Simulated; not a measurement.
# LiAu: the cost of one run

Method: DFT PBE, scalar-relativistic, plane waves, PAW.

1 further run of the same task is left out (it didn't finish).

**1. The starting structure**

It takes space group R-3m (No. 166, trigonal). Conventional cell: a = 2.956 Å, b = 2.956 Å, c = 12.794 Å, α = 90.00°, β = 90.00°, γ = 120.00°. Li (site symmetry -3m) is surrounded by 6 Au at 2.73 Å and 6 Li at 2.96 Å. Au (site symmetry -3m) is surrounded by 6 Li at 2.73 Å and 6 Au at 2.96 Å.

Structure file:

```
CELL_PARAMETERS angstrom
1.47779 0.85321 4.26473
-1.47779 0.85321 4.26473
0.00000 -1.70641 4.26473
ATOMIC_POSITIONS crystal
Li 0.50000 0.50000 0.50000
Au 0.00000 0.00000 0.00000
```

The structure comes from the Materials Project (structure only).

**2. A distortion that keeps the symmetry**

What differs from the listed cell: strain xx, yy, zz, yz, xz, xy = +1.9, +1.9, -7.1, +0.0, +0.0, +0.0 %.

File input.yaml:

```yaml
crystal:
  lattice:
    - [1.5054887474, 0.8691943336, 3.9608223434]
    - [-1.5054887474, 0.8691943336, 3.9608223434]
    - [0.0, -1.7383886671, 3.9608223434]
  atoms:
    - { symbol: Li, position: [0.5, 0.5, 0.5] }
    - { symbol: Au, position: [0.0, 0.0, 0.0] }
basis:
  ecutwfc: 420
kpoints:
  mp_grid: { grid: [18, 18, 18] }
hamiltonian:
  xc: pbe
scf:
  occupations: { method: gaussian, width: 0.1 }
output:
  forces: true
  stress: true
  eigenvalues: true
  populations: true
```

Launch:

```
$ dft run input.yaml --threads 1 --pin off --max-ram 1331MiB --backend cpu --events-out ev --progress --plain --runs-dir out
```

Q: Estimate wall time and peak memory on 1 thread of an Arm CPU, shared host.

About 20 s, with a peak of 0.48 GiB.
